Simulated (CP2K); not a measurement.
# C2H10Si2 (SMILES C[SiH2]C[SiH3]) at PM3

Aim: the vertical singlet–triplet gap of C2H10Si2 at PM3, from 2 runs. 

The results are computed with CP2K 2026.2.

## Step 1: The molecule

C2H10Si2 has 14 atoms, charge 0, and is taken as a singlet. As SMILES, `C[SiH2]C[SiH3]`. The shape comes from a force field and isn't a relaxed structure. This is one conformer, not always the lowest.

Bond lengths: C1–Si2 1.819 Å, Si2–C3 1.860 Å, C3–Si4 1.832 Å, C1–H5 1.091 Å, C1–H6 1.113 Å, C1–H7 1.126 Å, Si2–H8 1.549 Å, Si2–H9 1.436 Å, C3–H10 1.095 Å, C3–H11 1.070 Å, Si4–H12 1.493 Å, Si4–H13 1.442 Å, Si4–H14 1.467 Å. Some angles: C1–Si2–C3 114.9°, Si2–C3–Si4 107.5°, C1–Si2–H8 110.5°, C1–Si2–H9 109.5°, C3–Si2–H8 109.4°, C3–Si2–H9 106.9°, Si2–C1–H5 111.7°, Si2–C1–H6 112.5°, Si2–C1–H7 113.3°, Si2–C3–H10 109.6°.

## Step 2: A single-point energy at PM3

Contents of molecule.inp:

```
&GLOBAL
  PROJECT_NAME molecule
  RUN_TYPE ENERGY
  PRINT_LEVEL MEDIUM
&END

&FORCE_EVAL
  METHOD QS
  &DFT
    &QS
      METHOD PM3
      EPS_DEFAULT 1.0E-10
      &SE
        &COULOMB
          CUTOFF [angstrom] 50
          RC_RANGE [angstrom] 0
        &END
        &EXCHANGE
          CUTOFF [angstrom] 50
          RC_RANGE [angstrom] 0
        &END
      &END
    &END
    &POISSON
      PERIODIC NONE
      POISSON_SOLVER ANALYTIC
    &END
    &SCF
      SCF_GUESS ATOMIC
      EPS_SCF 1.0E-06
      MAX_SCF 100
      ADDED_MOS 2
      &DIAGONALIZATION
        ALGORITHM STANDARD
      &END
      &MIXING
        METHOD DIRECT_P_MIXING
        ALPHA 0.4
      &END
    &END
    &PRINT
      &MOMENTS
        PERIODIC F
        REFERENCE COM
        MAX_MOMENT 1
      &END
      &MO ON
        ENERGIES T
        OCCUPATION_NUMBERS T
        NDIGITS 6
        &EACH
          QS_SCF 0
        &END
        ADD_LAST NUMERIC
      &END
      &HIRSHFELD OFF
      &END
    &END
  &END
  &SUBSYS
    &CELL
      ABC 12.4 11.5 12.8
      PERIODIC NONE
    &END
    &COORD
      C      4.816700     6.571700     7.565550
      Si     6.089100     5.275600     7.459850
      C      7.636100     5.768700     6.551550
      Si     7.213100     5.905700     4.774250
      H      3.975000     6.262100     8.187650
      H      5.200900     7.507600     8.028350
      H      4.398800     6.868600     6.562650
      H      5.504200     3.992400     6.819350
      H      6.488200     4.887500     8.783550
      H      8.405200     5.002900     6.694950
      H      8.046500     6.669300     6.957450
      H      8.425000     6.336800     4.016450
      H      6.182500     6.892500     4.563150
      H      6.788000     4.616500     4.217050
    &END
  &END
&END
```

Command:

```sh
$ OMP_NUM_THREADS=1 cp2k.psmp -i molecule.inp -o molecule.out
```

Standard output:

```text
CP2K| version string:                                       CP2K version 2026.2
[...]
 GLOBAL| Method name                                                        CP2K
[...]
 GLOBAL| Run type                                                         ENERGY
[...]
                             - Atoms:                                         14
[...]
                             - Spherical basis functions:                     26
[...]
 Number of electrons:                                                         26
[...]
     1 P_Mix/Diag. 0.40E+00    0.0     0.77099187       -13.2682681810 -1.33E+01
[...]
    15 DIIS/Diag.  0.24E-06    0.0     0.00000097       -19.7043452806 -2.19E-11
  *** SCF run converged in    15 steps ***
  Core-core repulsion energy [eV]:                           1447.15607499990938
  Core Hamiltonian energy [eV]:                              -756.04342810530591
  Two-electron integral energy [eV]:                        -2454.59029993393187
  Electronic energy [eV]:                                   -1983.33857807227173
  Total energy [eV]:                                         -536.18250307236258
  Atomic reference energy [eV]:                               535.58448794561968
  Heat of formation [kcal/mol]:                               -13.79055752707656
[...]
 SE_DIPOLE| Moment [Debye]         -0.00990060      -0.38371597      -0.23074979
 SE_DIPOLE| Derivative [a.u.]       0.00000000       0.00000000       0.00000000
 ENERGY| Total FORCE_EVAL ( QS ) energy [hartree]            -19.704345280593845
[...]
```

Wall time 0.44 s (1 thread of Arm Neoverse N1, shared host); peak memory 0.14 GiB.

## Step 3: The triplet at the same level

Contents of run.inp:

```
&GLOBAL
  PROJECT run
  RUN_TYPE ENERGY
  PRINT_LEVEL MEDIUM
&END

&FORCE_EVAL
  METHOD QUICKSTEP
  &DFT
    MULTIPLICITY 3
    UKS T
    &QS
      METHOD PM3
      EPS_DEFAULT 1.0E-10
      &SE
        &COULOMB
          CUTOFF [angstrom] 50
          RC_RANGE [angstrom] 0
        &END
        &EXCHANGE
          CUTOFF [angstrom] 50
          RC_RANGE [angstrom] 0
        &END
      &END
    &END
    &POISSON
      PERIODIC NONE
      POISSON_SOLVER ANALYTIC
    &END
    &SCF
      SCF_GUESS ATOMIC
      EPS_SCF 1.0E-06
      MAX_SCF 150
      ADDED_MOS 4
      &DIAGONALIZATION
        ALGORITHM STANDARD
      &END
      &MIXING
        METHOD DIRECT_P_MIXING
        ALPHA 0.4
      &END
    &END
    &PRINT
      &MOMENTS
        PERIODIC F
        REFERENCE COM
        MAX_MOMENT 1
      &END
      &MO ON
        ENERGIES T
        OCCUPATION_NUMBERS T
        NDIGITS 6
        &EACH
          QS_SCF 0
        &END
        ADD_LAST NUMERIC
      &END
      &HIRSHFELD OFF
      &END
    &END
  &END
  &SUBSYS
    &CELL
      ABC 12.4 11.5 12.8
      PERIODIC NONE
    &END
    &COORD
      C      4.816700     6.571700     7.565550
      Si     6.089100     5.275600     7.459850
      C      7.636100     5.768700     6.551550
      Si     7.213100     5.905700     4.774250
      H      3.975000     6.262100     8.187650
      H      5.200900     7.507600     8.028350
      H      4.398800     6.868600     6.562650
      H      5.504200     3.992400     6.819350
      H      6.488200     4.887500     8.783550
      H      8.405200     5.002900     6.694950
      H      8.046500     6.669300     6.957450
      H      8.425000     6.336800     4.016450
      H      6.182500     6.892500     4.563150
      H      6.788000     4.616500     4.217050
    &END
  &END
&END
```

Command:

```sh
$ OMP_NUM_THREADS=1 cp2k.psmp -i run.inp -o run.out
```

Standard output:

```text
CP2K| version string:                                       CP2K version 2026.2
[...]
 GLOBAL| Method name                                                        CP2K
[...]
 GLOBAL| Run type                                                         ENERGY
[...]
                             - Atoms:                                         14
[...]
                             - Spherical basis functions:                     26
[...]
 Number of electrons:                                                         14
[...]
     1 P_Mix/Diag. 0.40E+00    0.0     0.43168855       -13.2682681810 -1.33E+01
[...]
    38 DIIS/Diag.  0.12E-06    0.0     0.00000092       -19.5501533380 -3.98E-12
  *** SCF run converged in    38 steps ***
  Core-core repulsion energy [eV]:                           1447.15607499990938
  Core Hamiltonian energy [eV]:                              -751.34141826936775
  Two-electron integral energy [eV]:                        -2455.60276732820421
  Electronic energy [eV]:                                   -1979.14280193347008
  Total energy [eV]:                                         -531.98672693356048
  Atomic reference energy [eV]:                               535.58448794561968
  Heat of formation [kcal/mol]:                                82.96634647974120
[...]
 SE_DIPOLE| Moment [Debye]          0.67007199       0.07336938      -2.25824290
 SE_DIPOLE| Derivative [a.u.]       0.00000000       0.00000000       0.00000000
 ENERGY| Total FORCE_EVAL ( QS ) energy [hartree]            -19.550153337952487
[...]
```

It took 0.57 s on 1 thread of Arm Neoverse N1, shared host; peak memory 0.14 GiB.

## Step 4: What came out

Level: PM3.

```
                                        quantity           value
                           singlet: total energy    -19.70435 Eh
                          singlet: dipole moment          0.45 D
                            singlet: HOMO energy        -9.81 eV
                            singlet: LUMO energy         0.76 eV
                          singlet: HOMO–LUMO gap        10.58 eV
                      singlet: heat of formation  -13.8 kcal/mol
                           triplet: total energy    -19.55015 Eh
                          triplet: dipole moment          2.36 D
     triplet: HOMO energy (highest over α and β)        -6.08 eV
      triplet: LUMO energy (lowest over α and β)        -3.33 eV
                      triplet: heat of formation   83.0 kcal/mol
vertical energy of the triplet above the singlet        4.196 eV
```

What this shows: At this shape the triplet lies 4.20 eV (97 kcal/mol) above the singlet.
